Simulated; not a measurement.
# GePO+ (singlet): from Hartree-Fock to the top rungs, cc-pVDZ

One table from this session's results is given with a row withheld; the runs are named, their logs left out.

The runs use an electronic-structure code, Gaussian basis; cc-pVDZ, core rule «outside noble gas», up to 20 orbitals frozen.

The runs, in order: UHF; CCSD(T) on RHF; CCSD(T) on UHF; BCCD(T) on RHF; CISD; CCSDT(Q) on RHF; CCSDT(Q) on UHF.

31 further runs of the same task are left out: 8 for a known fault of the program, 14 that didn't finish, 9 set aside as unsound or not needed. Runs told in other sessions of the task aren't counted.

## What is computed

The geometry is a PBE0/def2-TZVP stationary point (not a proven minimum) of the parent state, kept for this charge and spin. No spin-orbit coupling is included. The filled d shell of Ge may be among the frozen orbitals whatever the setting's name suggests.

3 atoms, charge 1, spin multiplicity 1.

Atoms are counted from 1 here; the program's logs count them from 0.

Bond lengths: Ge1–O2 1.780 Å, O2–P3 1.598 Å. Angles: Ge1–O2–P3 180.0°.

Set-up of the first run:

in.yaml reads:

```yaml
crystal:
  periodic: [false, false, false]
  atoms:
    - {symbol: Ge, position_ang: [0.000000, 0.000000, 1.719200]}
    - {symbol: O, position_ang: [0.000000, 0.000000, -0.060500]}
    - {symbol: P, position_ang: [0.000000, 0.000000, -1.658700]}
basis:
  gaussian: {orbitals: cc-pVDZ}
total_charge: 1
magnetization: {spin_polarized: true, initial_magnetization: 0}
hamiltonian: {xc: hf}
output: {orbitals: {seedname: orbitals}}
```

Run with:

```
$ dft run in.yaml --threads 1 --pin off --events-out ev --progress --plain --max-ram 2393MiB
```

Among the steps run: UHF; CCSD(T) on RHF; CCSD(T) on UHF; BCCD(T) on RHF; CISD; CCSDT(Q) on RHF; CCSDT(Q) on UHF.

One table of the session follows, with a row left open; its other results are not shown here.

It belongs to the step «Misses and costs». 

| method | from RCCSDT(Q) (meV) |
| --- | --- |
| RHF | +10943.0 |
| UHF | +9588.5 |
| RMP2 | +1660.5 |
| UMP2 | +984.4 |
| RCCSD | +831.7 |
| UCCSD | +164.9 |
| RCCSD(T) | +259.3 |
| UCCSD(T) | -303.4 |
| BCCD(T) | +290.3 |
| RCCSDT | ? |
| UCCSDT | -525.5 |
| RCCSDT(Q) | 0 |
| UCCSDT(Q) | -681.0 |

**Question.** Estimate the row for RCCSDT.

The run gave: from RCCSDT(Q) (meV): +182.8. In the column «from RCCSDT(Q) (meV)» it lies between UCCSD (+164.9) and RCCSD(T) (+259.3).

Not comparable, so not listed: CISD (they don't share determinant, frozen orbitals or solution with the rows shown, or repeat one).

Caveats from the session: The determinant of HF (⟨S²⟩ 1.03) is far from a pure spin state, so its energy mixes those of several spin states; that is harmless only where they are near-degenerate. The determinant of CCSD(T) (⟨S²⟩ 1.03) is far from a pure spin state, so its energy mixes those of several spin states; high orders of coupled cluster remove much of that, low ones don't. The determinant of CCSDT(Q) (⟨S²⟩ 1.03) is far from a pure spin state, so its energy mixes those of several spin states; high orders of coupled cluster remove much of that, low ones don't. The program flags RCCSD(T), UCCSD(T), UCCSDT(Q) as in doubt, so read those rows with care; the flags are large difference, large orbital response. Warnings: restricted reference is unstable; spin contamination; large T1 diagnostic. Restricted and unrestricted rows rest on different reference determinants; a gap between their highest levels can come from leftover correlation error, from unlike frozen cores or from another state. Warnings in the runs' records: large orbital response.

Time and hardware: 7 timed runs behind this (inputs of 3 atoms) took 3.2 s to 1.9 min of wall time each (median 11 s), on one thread of Arm Neoverse V1. Of these: BCCD(T)/cc-pVDZ, 10 s; CCSD(T)/cc-pVDZ (2 runs), 11 to 44 s each; CCSDT(Q)/cc-pVDZ (2 runs), 28 s to 1.9 min each. This isn't a like-for-like benchmark. The hosts were shared, and the program was a development build.
